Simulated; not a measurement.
# SnPb3S4: properties of a relaxed candidate, part 2 of 3

The task, for SnPb3S4: compute bands, density of states and charges, tighten the relaxation, test it by its phonons and locate the band edges and the effective masses.

DFT PBE, scalar-relativistic, plane waves, PAW.

## (5) Relaxing to 0.001 eV/Å, on the response runs' mesh and smearing

File input.yaml:

```yaml
crystal:
  lattice:
    - [0.0, 5.9735704354, 4.2442260285]
    - [4.2417686592, 0.0, 4.2442260285]
    - [4.2417686592, 5.9735704354, 0.0]
  atoms:
    - { symbol: Sn, position: [0.4837955622, 0.4837955622, 0.5162044378] }
    - { symbol: Pb, position: [0.7452781329, 0.7452781329, 0.7547218671] }
    - { symbol: Pb, position: [0.2452781329, 0.2452781329, 0.2547218671] }
    - { symbol: Pb, position: [0.9940911333, 0.9940911333, 0.0059088667] }
    - { symbol: S, position: [0.4998873065, 0.0319245611, 0.5001126935] }
    - { symbol: S, position: [0.2514645036, 0.7475209582, 0.2524790418] }
    - { symbol: S, position: [0.0319245611, 0.4998873065, 0.9680754389] }
    - { symbol: S, position: [0.7475209582, 0.2514645036, 0.7485354964] }
basis:
  ecutwfc: 420
kpoints:
  mp_grid: { grid: [8, 8, 8] }
hamiltonian:
  xc: pbe
scf:
  occupations: { method: gaussian, width: 0.01 }
output:
  forces: true
  stress: true
  eigenvalues: true
relax:
  adjacent_minimum: "off"
  f_tol: 0.001
  max_steps: 60
  cell: { stress_tol: 0.01 }
```

Command:

```console
$ dft run input.yaml --threads 4 --pin off --max-ram 8192MiB --backend cpu --events-out ev --progress --plain --runs-dir out
```

The log of the run:

```text
Warning: RAYON_NUM_THREADS=4 ignored (pool sized by the plan → 4); use --threads N
Engine: dft, x86_64-unknown-linux-gnu
Pseudopotentials: kind: paw
Pseudopotential: Sn, paw, valence charge 14, recommended cutoff 420 eV (normal), Sn.paw
Pseudopotential: Pb, paw, valence charge 14, recommended cutoff 420 eV (normal), Pb.paw
Pseudopotential: S, paw, valence charge 6, recommended cutoff 420 eV (normal), S.paw
Functional definition: PBE
  parameter kappa = 0.804
  parameter beta = 0.06672455060314922
  exchange = pbe_x(kappa = kappa, mu = beta*pi^2/3)
  correlation = pbe_c(beta = beta)
Crystal: 8 atoms, lattice volume = 215.085 Å³
Basis set: ecut = 420 eV, 4187 PW (Γ), exchange–correlation on 100×90×100 points (8 copies of the dense FFT grid, shifted against one another)
Bands: 48, of which v1, the nominal top of the filled ones, is band 40 counted from 1 (39 counted from 0)
Symmetry: 4 space group operations
Space group: Fmm2 (ITA 42), of the structure as read, at distance tolerance 6.0e-5 Å
k-points: 95 of 512 (time reversal used)
Non-local potential: Sn, projectors of the file, l = 0: 2, l = 1: 2, l = 2: 2, l = 3: 2
Non-local potential: Pb, projectors of the file, l = 0: 2, l = 1: 2, l = 2: 2, l = 3: 2
Non-local potential: S, projectors of the file, l = 0: 2, l = 1: 2, l = 2: 2
PAW form: soft (Blöchl's): semilocal exchange-correlation on the pseudo side does not see the compensation charge
PAW one-centre angular grid: Sn, 590 points (default); XC on 64 Gauss nodes
PAW one-centre angular grid: Pb, 590 points (default); XC on 64 Gauss nodes
PAW one-centre angular grid: S, 110 points (default); XC on 64 Gauss nodes
Initial density: superposition of atomic densities (neutral atoms: chi_scale 0, normalization atom), corrected by the library's trained network
Initial wavefunctions: pseudopotential atomic-orbital guess
Functional: x = pbe(κ = 0.804, μ = 0.2195149727645171), c = pbe(β = 0.06672455060314922)
SCF iter   1: F=—  HF=-45355.818540 eV  |F-HF|=—  |Δ(HF+E_count)|=         —  Δρ=1.08e-3  dr2=3.84e-3  ethr=1.77e-3  ⟨swp⟩=7.7  Hψ=20038  notcnv=0
preconditioner: auto → Resta (q_TF=auto, 2.314 Å⁻¹)  ε∞=3.4  [insulator: Δε(μ)=0.066 eV  Ē_g=14.503 eV  σ=0.010 eV  W_gap=1.00  n_scr=36 (ndim 8)  ℏωp=22.6 eV  f_vac=0.002  D(μ)=0.00/eV (n_scr^D=0)  ε∞_Penn≈3.4]
SCF iter   2: F=—  HF=-45355.815432 eV  |F-HF|=—  |Δ(HF+E_count)|=   3.11e-3  Δρ=6.15e-4  dr2=8.16e-4  ethr=4.80e-6  ⟨swp⟩=2.9  Hψ=9902  notcnv=0  defer=256
SCF iter   3: F=—  HF=-45355.815532 eV  |F-HF|=—  |Δ(HF+E_count)|=   1.00e-4  Δρ=1.86e-4  dr2=9.09e-5  ethr=1.02e-6  ⟨swp⟩=2.0  Hψ=8600  notcnv=0  defer=256
SCF iter   4: F=—  HF=-45355.815571 eV  |F-HF|=—  |Δ(HF+E_count)|=   3.94e-5  Δρ=5.77e-5  dr2=9.24e-6  ethr=1.14e-7  ⟨swp⟩=2.1  Hψ=6335  notcnv=0  defer=256
SCF iter   5: F=—  HF=-45355.815576 eV  |F-HF|=—  |Δ(HF+E_count)|=   4.64e-6  Δρ=1.94e-5  dr2=8.88e-7  ethr=1.16e-8  ⟨swp⟩=2.4  Hψ=6933  notcnv=0  defer=256
SCF iter   6: F=—  HF=-45355.815577 eV  |F-HF|=—  |Δ(HF+E_count)|=   9.27e-7  Δρ=5.28e-6  dr2=1.02e-7  ethr=1.11e-9  ⟨swp⟩=2.0  Hψ=8056  notcnv=0  defer=256
SCF iter   7: F=-45355.815577 eV  HF=-45355.815577 eV  |F-HF|=1.02e-9  |Δ(HF+E_count)|=   8.99e-8  Δρ=2.11e-6  dr2=9.67e-9  ethr=1.25e-10  ⟨swp⟩=9.9  Hψ=18424  notcnv=0
SCF 1 converged in 7 iterations: F = -45355.815577 eV  dr2 = 9.67e-9
relax step   1: F+E_penalty+E_count = -45355.81557671 eV  Δ(F+E_penalty+E_count) = +0.000e0 eV  max|allowed force component| = 4.447e-3 eV/Å  Δτ_max = 0.0000 Å  P = +0.016 GPa  Ω = 215.085 Å³  (7 SCF iters, dr2 threshold 1.00e-7 eV, accepted)
Crystal: 8 atoms, lattice volume = 215.212 Å³
Initial density: handed on by an earlier stage of this run
Initial wavefunctions: those handed on with the density
iter 1 solved again at ethr=1.82e-8 eV; its pass at ethr=3.10e-3 eV (dr2=1.46e-5 eV) is discarded
SCF iter   1: F=—  HF=-45355.815559 eV  |F-HF|=—  |Δ(HF+E_count)|=         —  Δρ=6.95e-5  dr2=1.11e-5  ethr=1.82e-8  ⟨swp⟩=3.0  Hψ=23478  notcnv=0
preconditioner: auto → Resta (q_TF=auto, 2.313 Å⁻¹)  ε∞=3.4  [insulator: Δε(μ)=0.060 eV  Ē_g=14.500 eV  σ=0.010 eV  W_gap=1.00  n_scr=36 (ndim 8)  ℏωp=22.6 eV  f_vac=0.002  D(μ)=0.00/eV (n_scr^D=0)  ε∞_Penn≈3.4]
SCF iter   2: F=—  HF=-45355.815558 eV  |F-HF|=—  |Δ(HF+E_count)|=   1.26e-6  Δρ=3.91e-5  dr2=3.33e-6  ethr=1.39e-8  ⟨swp⟩=1.0  Hψ=4605  notcnv=0
SCF iter   3: F=—  HF=-45355.815581 eV  |F-HF|=—  |Δ(HF+E_count)|=   2.28e-5  Δρ=6.91e-6  dr2=1.47e-7  ethr=4.17e-9  ⟨swp⟩=2.3  Hψ=6303  notcnv=0
SCF iter   4: F=—  HF=-45355.815581 eV  |F-HF|=—  |Δ(HF+E_count)|=  1.67e-10  Δρ=1.91e-6  dr2=9.63e-9  ethr=1.84e-10  ⟨swp⟩=2.0  Hψ=8360  notcnv=0
SCF iter   5: F=-45355.815581 eV  HF=-45355.815581 eV  |F-HF|=2.69e-10  |Δ(HF+E_count)|=   1.03e-8  Δρ=5.93e-7  dr2=1.10e-9  ethr=2.29e-12  ⟨swp⟩=5.3  Hψ=17655  notcnv=0
SCF 2 converged in 5 iterations: F = -45355.815581 eV  dr2 = 1.10e-9
relax step   2: F+E_penalty+E_count = -45355.81558082 eV  Δ(F+E_penalty+E_count) = -4.118e-6 eV  max|allowed force component| = 5.659e-3 eV/Å  Δτ_max = 0.0025 Å  P = -0.014 GPa  Ω = 215.212 Å³  energy of the carried Pulay correction = -1.374e-5 eV  (5 SCF iters, dr2 threshold 1.83e-9 eV, accepted)
Crystal: 8 atoms, lattice volume = 215.178 Å³
iter 1 solved again at ethr=1.89e-8 eV; its pass at ethr=3.10e-3 eV (dr2=1.51e-5 eV) is discarded
SCF iter   1: F=—  HF=-45355.815571 eV  |F-HF|=—  |Δ(HF+E_count)|=         —  Δρ=6.14e-5  dr2=1.58e-5  ethr=1.89e-8  ⟨swp⟩=2.7  Hψ=21766  notcnv=0
preconditioner: auto → Resta (q_TF=auto, 2.314 Å⁻¹)  ε∞=3.4  [insulator: Δε(μ)=0.060 eV  Ē_g=14.502 eV  σ=0.010 eV  W_gap=1.00  n_scr=36 (ndim 8)  ℏωp=22.6 eV  f_vac=0.002  D(μ)=0.00/eV (n_scr^D=0)  ε∞_Penn≈3.4]
SCF iter   2: F=—  HF=-45355.815565 eV  |F-HF|=—  |Δ(HF+E_count)|=   5.94e-6  Δρ=3.21e-5  dr2=3.31e-6  ethr=1.89e-8  ⟨swp⟩=2.0  Hψ=5789  notcnv=0
SCF iter   3: F=—  HF=-45355.815587 eV  |F-HF|=—  |Δ(HF+E_count)|=   2.20e-5  Δρ=7.74e-6  dr2=1.37e-7  ethr=4.14e-9  ⟨swp⟩=2.0  Hψ=5795  notcnv=0
SCF iter   4: F=—  HF=-45355.815587 eV  |F-HF|=—  |Δ(HF+E_count)|=   1.92e-8  Δρ=1.89e-6  dr2=1.00e-8  ethr=1.71e-10  ⟨swp⟩=2.0  Hψ=8360  notcnv=0
SCF iter   5: F=-45355.815587 eV  HF=-45355.815587 eV  |F-HF|=4.22e-10  |Δ(HF+E_count)|=   3.81e-9  Δρ=5.04e-7  dr2=7.52e-10  ethr=2.50e-12  ⟨swp⟩=5.5  Hψ=18108  notcnv=0
SCF 3 converged in 5 iterations: F = -45355.815587 eV  dr2 = 7.52e-10
relax step   3: F+E_penalty+E_count = -45355.81558713 eV  Δ(F+E_penalty+E_count) = -6.303e-6 eV  max|allowed force component| = 5.552e-3 eV/Å  Δτ_max = 0.0022 Å  P = +0.006 GPa  Ω = 215.178 Å³  energy of the carried Pulay correction = -1.014e-5 eV  (5 SCF iters, dr2 threshold 2.00e-9 eV, accepted)
Crystal: 8 atoms, lattice volume = 215.184 Å³
iter 1 solved again at ethr=5.41e-9 eV; its pass at ethr=3.10e-3 eV (dr2=4.33e-6 eV) is discarded
SCF iter   1: F=—  HF=-45355.815597 eV  |F-HF|=—  |Δ(HF+E_count)|=         —  Δρ=2.95e-5  dr2=4.56e-6  ethr=5.41e-9  ⟨swp⟩=2.2  Hψ=19592  notcnv=0
preconditioner: auto → Resta (q_TF=auto, 2.314 Å⁻¹)  ε∞=3.4  [insulator: Δε(μ)=0.059 eV  Ē_g=14.501 eV  σ=0.010 eV  W_gap=1.00  n_scr=36 (ndim 8)  ℏωp=22.6 eV  f_vac=0.002  D(μ)=0.00/eV (n_scr^D=0)  ε∞_Penn≈3.4]
SCF iter   2: F=—  HF=-45355.815593 eV  |F-HF|=—  |Δ(HF+E_count)|=   3.89e-6  Δρ=1.49e-5  dr2=8.63e-7  ethr=5.41e-9  ⟨swp⟩=2.0  Hψ=5782  notcnv=0
SCF iter   3: F=—  HF=-45355.815593 eV  |F-HF|=—  |Δ(HF+E_count)|=   1.84e-7  Δρ=3.37e-6  dr2=2.50e-8  ethr=1.08e-9  ⟨swp⟩=2.0  Hψ=5796  notcnv=0
SCF iter   4: F=-45355.815593 eV  HF=-45355.815593 eV  |F-HF|=4.00e-10  |Δ(HF+E_count)|=   6.88e-9  Δρ=7.83e-7  dr2=1.62e-9  ethr=2.41e-12  ⟨swp⟩=5.9  Hψ=18729  notcnv=0
SCF 4 converged in 4 iterations: F = -45355.815593 eV  dr2 = 1.62e-9
relax step   4: F+E_penalty+E_count = -45355.81559279 eV  Δ(F+E_penalty+E_count) = -5.661e-6 eV  max|allowed force component| = 1.412e-3 eV/Å  Δτ_max = 0.0011 Å  P = -0.001 GPa  Ω = 215.184 Å³  energy of the carried Pulay correction = -1.076e-5 eV  (4 SCF iters, dr2 threshold 1.93e-9 eV, accepted)
Crystal: 8 atoms, lattice volume = 215.182 Å³
iter 1 solved again at ethr=9.67e-11 eV; its pass at ethr=3.10e-3 eV (dr2=7.74e-8 eV) is discarded
SCF iter   1: F=—  HF=-45355.815597 eV  |F-HF|=—  |Δ(HF+E_count)|=         —  Δρ=5.70e-6  dr2=7.78e-8  ethr=9.67e-11  ⟨swp⟩=3.0  Hψ=22466  notcnv=0
SCF iter   2: F=—  HF=-45355.815594 eV  |F-HF|=—  |Δ(HF+E_count)|=   2.88e-6  Δρ=3.11e-6  dr2=2.24e-8  ethr=9.67e-11  ⟨swp⟩=2.1  Hψ=8312  notcnv=0
SCF iter   3: F=—  HF=-45355.815594 eV  |F-HF|=—  |Δ(HF+E_count)|=  4.80e-10  Δρ=6.09e-7  dr2=7.99e-10  ethr=2.80e-11  ⟨swp⟩=2.0  Hψ=5732  notcnv=0
SCF iter   4: F=-45355.815594 eV  HF=-45355.815594 eV  |F-HF|=4.37e-11  |Δ(HF+E_count)|=  2.76e-10  Δρ=1.41e-7  dr2=5.05e-11  ethr=1.00e-12  ⟨swp⟩=5.0  Hψ=18109  notcnv=0
SCF 5 converged in 4 iterations: F = -45355.815594 eV  dr2 = 5.05e-11
relax step   5: F+E_penalty+E_count = -45355.81559367 eV  Δ(F+E_penalty+E_count) = -8.819e-7 eV  max|allowed force component| = 1.252e-3 eV/Å  Δτ_max = 0.0001 Å  P = -0.001 GPa  Ω = 215.182 Å³  energy of the carried Pulay correction = -1.053e-5 eV  (4 SCF iters, dr2 threshold 1.25e-10 eV, accepted)
Crystal: 8 atoms, lattice volume = 215.174 Å³
iter 1 solved again at ethr=3.85e-9 eV; its pass at ethr=3.10e-3 eV (dr2=3.08e-6 eV) is discarded
SCF iter   1: F=—  HF=-45355.815600 eV  |F-HF|=—  |Δ(HF+E_count)|=         —  Δρ=3.58e-5  dr2=3.28e-6  ethr=3.85e-9  ⟨swp⟩=2.6  Hψ=21909  notcnv=0
preconditioner: auto → Resta (q_TF=auto, 2.314 Å⁻¹)  ε∞=3.4  [insulator: Δε(μ)=0.057 eV  Ē_g=14.501 eV  σ=0.010 eV  W_gap=1.00  n_scr=36 (ndim 8)  ℏωp=22.6 eV  f_vac=0.002  D(μ)=0.00/eV (n_scr^D=0)  ε∞_Penn≈3.4]
SCF iter   2: F=—  HF=-45355.815597 eV  |F-HF|=—  |Δ(HF+E_count)|=   3.46e-6  Δρ=1.94e-5  dr2=8.78e-7  ethr=3.85e-9  ⟨swp⟩=2.1  Hψ=7903  notcnv=0
SCF iter   3: F=—  HF=-45355.815597 eV  |F-HF|=—  |Δ(HF+E_count)|=   2.12e-8  Δρ=3.81e-6  dr2=2.85e-8  ethr=1.10e-9  ⟨swp⟩=2.9  Hψ=7936  notcnv=0
SCF iter   4: F=—  HF=-45355.815597 eV  |F-HF|=—  |Δ(HF+E_count)|=   1.25e-8  Δρ=6.86e-7  dr2=1.43e-9  ethr=3.56e-11  ⟨swp⟩=2.0  Hψ=6207  notcnv=0
SCF iter   5: F=—  HF=-45355.815597 eV  |F-HF|=—  |Δ(HF+E_count)|=  6.98e-10  Δρ=2.55e-7  dr2=1.68e-10  ethr=1.79e-12  ⟨swp⟩=2.0  Hψ=6520  notcnv=0
SCF iter   6: F=-45355.815597 eV  HF=-45355.815597 eV  |F-HF|=0.00e0  |Δ(HF+E_count)|=  1.46e-10  Δρ=7.35e-8  dr2=1.43e-11  ethr=1.00e-12  ⟨swp⟩=4.9  Hψ=16059  notcnv=0
SCF 6 converged in 6 iterations: F = -45355.815597 eV  dr2 = 1.43e-11
relax step   6: F+E_penalty+E_count = -45355.81559680 eV  Δ(F+E_penalty+E_count) = -3.127e-6 eV  max|allowed force component| = 2.537e-4 eV/Å  Δτ_max = 0.0009 Å  P = +0.000 GPa  Ω = 215.174 Å³  energy of the carried Pulay correction = -9.709e-6 eV  (6 SCF iters, dr2 threshold 9.79e-11 eV, accepted)
Initial wavefunctions: pseudopotential atomic-orbital guess (no wavefunctions were taken with the density)
iter 1 solved again at ethr=1.50e-7 eV; its pass at ethr=3.10e-3 eV (dr2=1.20e-4 eV) is discarded
SCF iter   1: F=—  HF=-45355.815594 eV  |F-HF|=—  |Δ(HF+E_count)|=         —  Δρ=1.33e-6  dr2=1.21e-9  ethr=1.50e-7  ⟨swp⟩=3.3  Hψ=33876  notcnv=0
eigensolver tolerance schedule: the retry pair's looser diagonalisation over-reported the residual by 99056.23 of it (diagonalisation noise at an unbounded share of the residual, at the tolerance the schedule requests for it); recorded, not acted on — ethr = c·dr2/N_el stays at c = 1.0e-1
SCF iter   2: F=—  HF=-45355.815606 eV  |F-HF|=—  |Δ(HF+E_count)|=   1.25e-5  Δρ=7.95e-7  dr2=5.40e-10  ethr=1.52e-12  ⟨swp⟩=4.5  Hψ=13519  notcnv=0
SCF iter   3: F=—  HF=-45355.815606 eV  |F-HF|=—  |Δ(HF+E_count)|=   2.18e-9  Δρ=5.58e-7  dr2=1.96e-10  ethr=1.00e-12  ⟨swp⟩=2.0  Hψ=5104  notcnv=0
SCF iter   4: F=—  HF=-45355.815606 eV  |F-HF|=—  |Δ(HF+E_count)|=   3.86e-9  Δρ=9.39e-8  dr2=1.11e-11  ethr=1.00e-12  ⟨swp⟩=2.0  Hψ=7400  notcnv=0
SCF iter   5: F=-45355.815606 eV  HF=-45355.815606 eV  |F-HF|=7.28e-12  |Δ(HF+E_count)|=  2.18e-11  Δρ=4.31e-8  dr2=3.00e-12  ethr=1.00e-12  ⟨swp⟩=6.1  Hψ=19052  notcnv=0
SCF 7 converged in 5 iterations: F = -45355.815606 eV  dr2 = 3.00e-12
relax step   7: F+E_penalty+E_count = -45355.81560620 eV  Δ(F+E_penalty+E_count) = -9.399e-6 eV  max|allowed force component| = 2.540e-4 eV/Å  Δτ_max = 0.0000 Å  P = +0.000 GPa  Ω = 215.174 Å³  stress off target by 1.12e-3 GPa  SCF on the basis re-selected at this cell (its energy is not comparable with the rows above)  (5 SCF iters)
basis re-selected at this cell: Δ(F+E_penalty+E_count) = -9.399e-6 eV, ΔP = +0.000 GPa vs the last step (what re-selecting the basis moved, of the pressure what is left beyond the Pulay correction that the steps carried, after the strain that the cell walked since its last selection, with what the two solves' SCF thresholds leave and, on support functions, any second-order correction that the steps lacked; it is no measure of the basis error at this ecutwfc). This SCF's stress stands 1.12e-3 GPa from its target on what of the cell is left free (relax.cell.stress_tol is 1.00e-2 GPa) and its largest allowed force component is 2.54e-4 eV/Å (relax.f_tol is 1.00e-3 eV/Å): within both
SCF converged after 5 iterations
Free energy (F): -45355.815606 eV
Harris-Foulkes:  -45355.815606 eV  (|F-HF|=7.28e-12)
Internal energy: -45355.815606 eV  (E = F + TS)
E sigma→0 (E₀):  -45355.815606 eV
Fermi energy:    8.156055 eV
--- Per-component energies (eV) ---
  E_band       = -312.425530
  E_kinetic    = 1468.315806
  E_local      = -4888.516299  (includes V_loc(G=0)·N_el)
  E_nonlocal   = 1130.981195
  E_hartree    = 2089.838508
  E_xc         = -1434.455101
  E_vxc        = -843.290633  (∫ρ·V_xc dr)
  E_paw        = -37742.586709  (= ΣΔE_a)
  E_vpaw       = -1359.592762  (= ΣTr[D̂ρ^β])
  E_aug_tail   = 0.000152  (compensation charges beyond the density's cutoff)
  E_ewald      = -5979.393157
  E_smearing   = -0.000000  (= −TS)
  E_closure    = 0.000000  (closes the sum)
  Σ components = -45355.815606   (vs F -45355.815606, Δ=0.00e0)
--- Forces (eV/Å), atoms counted from 1 ---
  atom   1  Sn     0.00000000     0.00000000    -0.00001476
  atom   2  Pb     0.00000000     0.00000000     0.00004309
  atom   3  Pb     0.00000000     0.00000000     0.00004309
  atom   4  Pb     0.00000000     0.00000000     0.00025401
  atom   5  S      0.00010892     0.00000000    -0.00011533
  atom   6  S      0.00000000     0.00006573    -0.00004728
  atom   7  S     -0.00010892     0.00000000    -0.00011533
  atom   8  S      0.00000000    -0.00006573    -0.00004728
  max |Σ_I F_I| component: 1.94e-7 eV/Å
--- Stress (GPa, compression-positive) ---
        0.000138       0.000000       0.000000
        0.000000       0.001118       0.000000
        0.000000       0.000000      -0.000477
  P = ⅓ Tr σ = 0.0003 GPa (0.003 kbar)
--- Band table (eV; the first three rows and the last of 95) ---
  k-point 0: bands = ["-13.4747", "-13.4649", "-13.4557", "-13.4504", "-13.4343", "-9.1473", "-9.1291", "-9.1171", "-9.0790", "-9.0752", "-9.0720", "-9.0619", "-9.0552", "-9.0445", "-9.0435", "-9.0422", "-9.0261", "-9.0235", "-9.0235", "-9.0016", "-5.5648", "-4.1495", "-4.1110", "-3.9834", "-0.0924", "0.1574", "0.9328", "2.3252", "2.7852", "3.5548", "3.5563", "3.5731", "3.6398", "4.4764", "4.5768", "5.6949", "5.7290", "5.7467", "6.7409", "6.9944", "9.8114", "9.9908", "11.3161", "12.2400", "12.3720", "12.3967", "12.4619", "12.7299"]
  k-point 1: bands = ["-13.4746", "-13.4650", "-13.4555", "-13.4504", "-13.4343", "-9.1446", "-9.1230", "-9.1164", "-9.0783", "-9.0754", "-9.0718", "-9.0605", "-9.0557", "-9.0437", "-9.0429", "-9.0417", "-9.0281", "-9.0252", "-9.0237", "-9.0040", "-5.5140", "-4.1850", "-4.1198", "-4.0187", "-0.1556", "0.0825", "0.7939", "2.1355", "2.9252", "3.4407", "3.6715", "3.8098", "4.0387", "4.4503", "4.8226", "5.6508", "5.7269", "5.9443", "6.6031", "6.8690", "9.8936", "10.0543", "11.3419", "11.9677", "12.0498", "12.2102", "12.3950", "12.4247"]
  k-point 2: bands = ["-13.4744", "-13.4650", "-13.4549", "-13.4504", "-13.4343", "-9.1376", "-9.1144", "-9.1072", "-9.0779", "-9.0758", "-9.0702", "-9.0573", "-9.0554", "-9.0466", "-9.0410", "-9.0381", "-9.0334", "-9.0295", "-9.0243", "-9.0108", "-5.3654", "-4.2991", "-4.1485", "-4.1017", "-0.2559", "-0.0610", "0.5053", "1.7406", "3.2848", "3.4339", "4.0143", "4.2191", "4.3664", "4.8488", "5.4348", "5.5448", "5.7288", "6.1755", "6.3910", "6.7203", "10.0161", "10.3016", "10.6460", "11.3121", "11.5096", "11.7481", "11.8528", "12.0031"]
  k-point 94: bands = ["-13.4737", "-13.4651", "-13.4526", "-13.4505", "-13.4345", "-9.0963", "-9.0887", "-9.0874", "-9.0796", "-9.0755", "-9.0733", "-9.0639", "-9.0526", "-9.0466", "-9.0432", "-9.0391", "-9.0313", "-9.0271", "-9.0258", "-9.0192", "-4.6647", "-4.4766", "-4.4113", "-4.3972", "-0.9257", "-0.7183", "-0.3519", "0.7518", "4.0430", "4.3896", "5.5454", "5.8870", "5.9370", "6.0558", "6.0568", "6.0876", "6.8846", "7.0662", "7.6565", "8.0928", "8.1846", "8.2710", "9.1229", "9.3177", "9.7143", "9.8021", "9.8597", "9.9993"]
--- Relaxed structure (6 steps of the walk, 6 accepted, 1 SCFs on fresh bases) ---
  F+E_penalty+E_count = -45355.81560620 eV   max|allowed force component| = 2.540e-4 eV/Å   (the final SCF, on the basis selected at the relaxed cell)
  cell:  # Å, volume = 215.1743 Å³
    - [0.0, 5.974087925014301, 4.24266203915677]
    - [4.244733511156918, 0.0, 4.24266203915677]
    - [4.244733511156918, 5.974087925014301, 0.0]
  atoms:
    - { symbol: Sn, position: [0.48381029346784515, 0.48381029346784515, 0.5161897065321548] }
    - { symbol: Pb, position: [0.7453975322704383, 0.7453975322704383, 0.754602467729562] }
    - { symbol: Pb, position: [0.24539753227043812, 0.24539753227043812, 0.25460246772956185] }
    - { symbol: Pb, position: [0.9940486401888116, 0.9940486401888116, 0.005951359811188439] }
    - { symbol: S, position: [0.4995190299255356, 0.032380031973038126, 0.5004809700744645] }
    - { symbol: S, position: [0.25130230938937187, 0.7473849212145214, 0.2526150787854786] }
    - { symbol: S, position: [0.03238003197303796, 0.49951902992553576, 0.967619968026962] }
    - { symbol: S, position: [0.7473849212145213, 0.2513023093893719, 0.748697690610628] }
```

Run time: 3.3 min. Hardware: 4 threads of AMD EPYC 7R43 (Zen 3), shared host; peak memory 1.1 GiB.

The steps of the relaxation:

| step | energy from step 1 (eV/cell) | largest force component (eV/Å) | pressure (GPa) | volume (Å³) |
| --- | --- | --- | --- | --- |
| 1 | 0.0000 | 0.0044 | 0.02 | 215.08 |
| 2 | 0.0000 | 0.0057 | -0.01 | 215.21 |
| 3 | 0.0000 | 0.0056 | 0.01 | 215.18 |
| 4 | 0.0000 | 0.0014 | 0.00 | 215.18 |
| 5 | 0.0000 | 0.0013 | 0.00 | 215.18 |
| 6 | 0.0000 | 0.0003 | 0.00 | 215.17 |
| 7 | 0.0000 | 0.0003 | 0.00 | 215.17 |

Step 1 is the start. Step 7 repeats the geometry before it on a plane-wave basis chosen anew for that cell, so its energy need not be comparable with the rows above.

Lengths and angles in the start's conventional setting:

|  | before | after | change |
| --- | --- | --- | --- |
| a (Å) | 8.484 | 8.489 | +0.1 % |
| b (Å) | 11.947 | 11.948 | 0.0 % |
| c (Å) | 8.488 | 8.485 | 0.0 % |
| volume (Å³/atom) | 26.89 | 26.90 | 0.0 % |
| shortest distance (Å) | 2.713 | 2.711 | -0.1 % |
| space group (0.01 Å) | Fmm2 | Fmm2 | same |

Forces and stress were held to the start's 4 operations: a distortion of lower symmetry was not tested.

[end of part 2 of 3]
